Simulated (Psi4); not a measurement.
# InH3 (SMILES [H][In]([H])[H]): MP4(SDQ)/LANL2DZ (density fitting, core potential, Cartesian functions)

Aim: the energy change on altering one bond length of InH3 at MP4(SDQ)/LANL2DZ (density fitting, core potential, Cartesian functions), from 2 runs. 

The calculation is run with Psi4 1.11.

5 further runs of the same task are left out: 1 that didn't finish, 4 set aside as unsound or not needed.

### Step 1. The structure to begin with

InH3: 4 atoms, total charge 0, spin state singlet. As SMILES, `[H][In]([H])[H]`. The shape comes from GFN2-xTB, which is rough for such elements, and wasn't checked as a minimum.

Bond lengths: In1–H2 1.719 Å, In1–H3 1.719 Å, In1–H4 1.718 Å. Angles: H2–In1–H3 120.0°, H2–In1–H4 120.1°, H3–In1–H4 119.9°.

### Step 2. The energy at MP4(SDQ)/LANL2DZ (density fitting, core potential, Cartesian functions)

Input file job.json:

```json
{
  "schema_name": "qcschema_input",
  "schema_version": 1,
  "molecule": {
    "schema_name": "qcschema_molecule",
    "schema_version": 2,
    "symbols": ["In", "H", "H", "H"],
    "geometry": [0.00120942, -0.0013984, -0.00102045, 3.24830693, -0.05251549, 0.0255302, -1.57699535, 2.8372348, -0.03359933, -1.672521, -2.78333981, 0.00908958],
    "molecular_charge": 0,
    "molecular_multiplicity": 1,
    "fix_com": true,
    "fix_orientation": true
  },
  "driver": "energy",
  "model": {
    "method": "mp4(sdq)",
    "basis": "LANL2DZ"
  },
  "keywords": {
    "scf_type": "df",
    "num_frozen_docc": 0
  }
}
```

Started as:

```
$ psi4 --qcschema job.json -n 1 --memory 1600MB
```

stdout:

```text
[...]
    !!!  WARNING: ECP capability is in beta. Please check occupations closely.  !!!
[...]
  Running in c1 symmetry.
[...]
  Nuclear repulsion =    3.304790651377422
[...]
  Multiplicity = 1
[...]
  Nalpha       = 3
  Nbeta        = 3
[...]
    Number of basis functions: 14
[...]
   @DF-RHF iter   1:    -3.46997175532801   -5.41678e-01   4.90498e-03 ADIIS/DIIS
[...]
   @DF-RHF iter   8:    -3.47747452435303   -1.08358e-13   2.28182e-09 DIIS
[...]
    Orbital Energies [Eh]
    ---------------------
    Doubly Occupied:
       1A     -0.558723     2A     -0.409405     3A     -0.409110
    Virtual:
       4A      0.019434     5A      0.148781     6A      0.149011
       7A      0.174796     8A      0.280213     9A      0.338692
      10A      0.339127    11A      1.222392    12A      1.286094
      13A      1.286122    14A     11.481883
    Final Occupation by Irrep:
              A
    DOCC [     3 ]
[...]
  @DF-RHF Final Energy:    -3.47747452435303
   => Energetics <=
    Nuclear Repulsion Energy =              3.3047906513774223
    One-Electron Energy =                 -10.8100562978886749
    Two-Electron Energy =                   4.0277911221582237
    Total Energy =                         -3.4774745243530294
[...]
 Multipole Moments:
 ------------------------------------------------------------------------------------
     Multipole            Electronic (a.u.)      Nuclear  (a.u.)        Total (a.u.)
 ------------------------------------------------------------------------------------
 L = 1.  Multiply by 2.5417464519 to convert [e a0] to [Debye]
 Dipole X            :         -0.0002792            0.0024188            0.0021396
 Dipole Y            :          0.0003679           -0.0028157           -0.0024478
 Dipole Z            :          0.0004584           -0.0020409           -0.0015825
 Magnitude           :                                                    0.0036158
[...]
      * MP2 total energy:                     -3.516720891267
[...]
      * MP3 total energy:                     -3.527983665018
[...]
```

The result, in JSON:

```text
{
 "driver": "energy",
 "model": {
  "method": "mp4(sdq)",
  "basis": "LANL2DZ"
 },
 "success": true,
 "return_result": -3.5317675743105745,
 "properties": {
  "calcinfo_nbasis": 14,
  "calcinfo_nmo": 14,
  "calcinfo_nalpha": 3,
  "calcinfo_nbeta": 3,
  "calcinfo_natom": 4,
  "nuclear_repulsion_energy": 3.3047906513774223,
  "return_energy": -3.5317675743105745,
  "scf_one_electron_energy": -10.810056297888675,
  "scf_two_electron_energy": 4.027791122158224,
  "scf_dipole_moment": [0.0021396206741884916, -0.0024477973791365293, -0.0015825227372612241],
  "scf_total_energy": -3.477474524353029,
  "scf_iterations": 8,
  "mp2_same_spin_correlation_energy": -0.001016107155825478,
  "mp2_opposite_spin_correlation_energy": -0.03823025975850206,
  "mp2_singles_energy": 0.0,
  "mp2_doubles_energy": -0.03924636691432754,
  "mp2_correlation_energy": -0.03924636691432754,
  "mp2_total_energy": -3.5167208912673567
 }
}
```

It took 2.3 s on 1 thread of AMD EPYC 7B13 (Zen 3), shared host; peak memory 0.18 GiB.

### Step 3. The distorted shape, same level

Input file input.inp:

```
memory 1600 MB

molecule molecule1 {
  0 1
  In     0.167654    -0.301139     0.002908
  H      1.885944    -0.328189     0.016958
  H     -0.834510     1.501400    -0.017780
  H     -0.718046    -1.773279     0.008258
  no_reorient
  no_com
}

set basis LANL2DZ
set reference rhf
set scf_type df
set num_frozen_docc 0

energy("mp4(sdq)")
print_variables()
```

Started as:

```
$ psi4 -n 1 input.inp input.out
```

input.out:

```text
[...]
    !!!  WARNING: ECP capability is in beta. Please check occupations closely.  !!!
[...]
  Running in c1 symmetry.
[...]
  Nuclear repulsion =    3.118081061205507
[...]
  Multiplicity = 1
[...]
  Nalpha       = 3
  Nbeta        = 3
[...]
    Number of basis functions: 14
[...]
   @DF-RHF iter   1:    -3.45040768375617   -5.41736e-01   5.37686e-03 ADIIS/DIIS
[...]
   @DF-RHF iter   8:    -3.46020353789420   -1.82077e-13   2.19174e-09 DIIS
[...]
    Orbital Energies [Eh]
    ---------------------
    Doubly Occupied:
       1A     -0.549802     2A     -0.416766     3A     -0.379764
    Virtual:
       4A      0.015554     5A      0.126954     6A      0.146912
       7A      0.154763     8A      0.276236     9A      0.307275
      10A      0.335358    11A      1.220328    12A      1.262803
      13A      1.277607    14A     11.562322
    Final Occupation by Irrep:
              A
    DOCC [     3 ]
[...]
  @DF-RHF Final Energy:    -3.46020353789420
   => Energetics <=
    Nuclear Repulsion Energy =              3.1180810612055065
    One-Electron Energy =                 -10.4639070823462852
    Two-Electron Energy =                   3.8856224832465776
    Total Energy =                         -3.4602035378942011
[...]
 Multipole Moments:
 ------------------------------------------------------------------------------------
     Multipole            Electronic (a.u.)      Nuclear  (a.u.)        Total (a.u.)
 ------------------------------------------------------------------------------------
 L = 1.  Multiply by 2.5417464519 to convert [e a0] to [Debye]
 Dipole X            :         -1.4430268            1.5804724            0.1374456
 Dipole Y            :          2.5952715           -2.8411749           -0.2459034
 Dipole Z            :         -0.0292421            0.0305380            0.0012959
 Magnitude           :                                                    0.2817116
[...]
      * MP2 total energy:                     -3.501905837151
[...]
      * MP3 total energy:                     -3.514601076635
[...]
```

Run time: 2.3 s. Hardware: 1 thread of AMD EPYC 7B13 (Zen 3), shared host; peak memory 0.18 GiB.

### Step 4. Summary of results

Level: MP4(SDQ)/LANL2DZ (density fitting, core potential, Cartesian functions).

```
                                                          quantity        value
                                         first shape: total energy  -3.53177 Eh
                  first shape: HOMO energy (Hartree–Fock orbitals)    -11.13 eV
                  first shape: LUMO energy (Hartree–Fock orbitals)      0.53 eV
                first shape: HOMO–LUMO gap (Hartree–Fock orbitals)     11.66 eV
                                   first shape: correlation energy    -54.3 mEh
                                     distorted shape: total energy  -3.51919 Eh
              distorted shape: HOMO energy (Hartree–Fock orbitals)    -10.33 eV
              distorted shape: LUMO energy (Hartree–Fock orbitals)      0.42 eV
            distorted shape: HOMO–LUMO gap (Hartree–Fock orbitals)     10.76 eV
                               distorted shape: correlation energy    -59.0 mEh
energy change with the In1–H3 bond stretched from 1.719 to 2.063 Å     0.342 eV
```

With the In1–H3 bond stretched from 1.719 to 2.063 Å the energy rises by 0.34 eV (7.9 kcal/mol). The first shape isn't relaxed at this level, so the change isn't measured from a minimum.
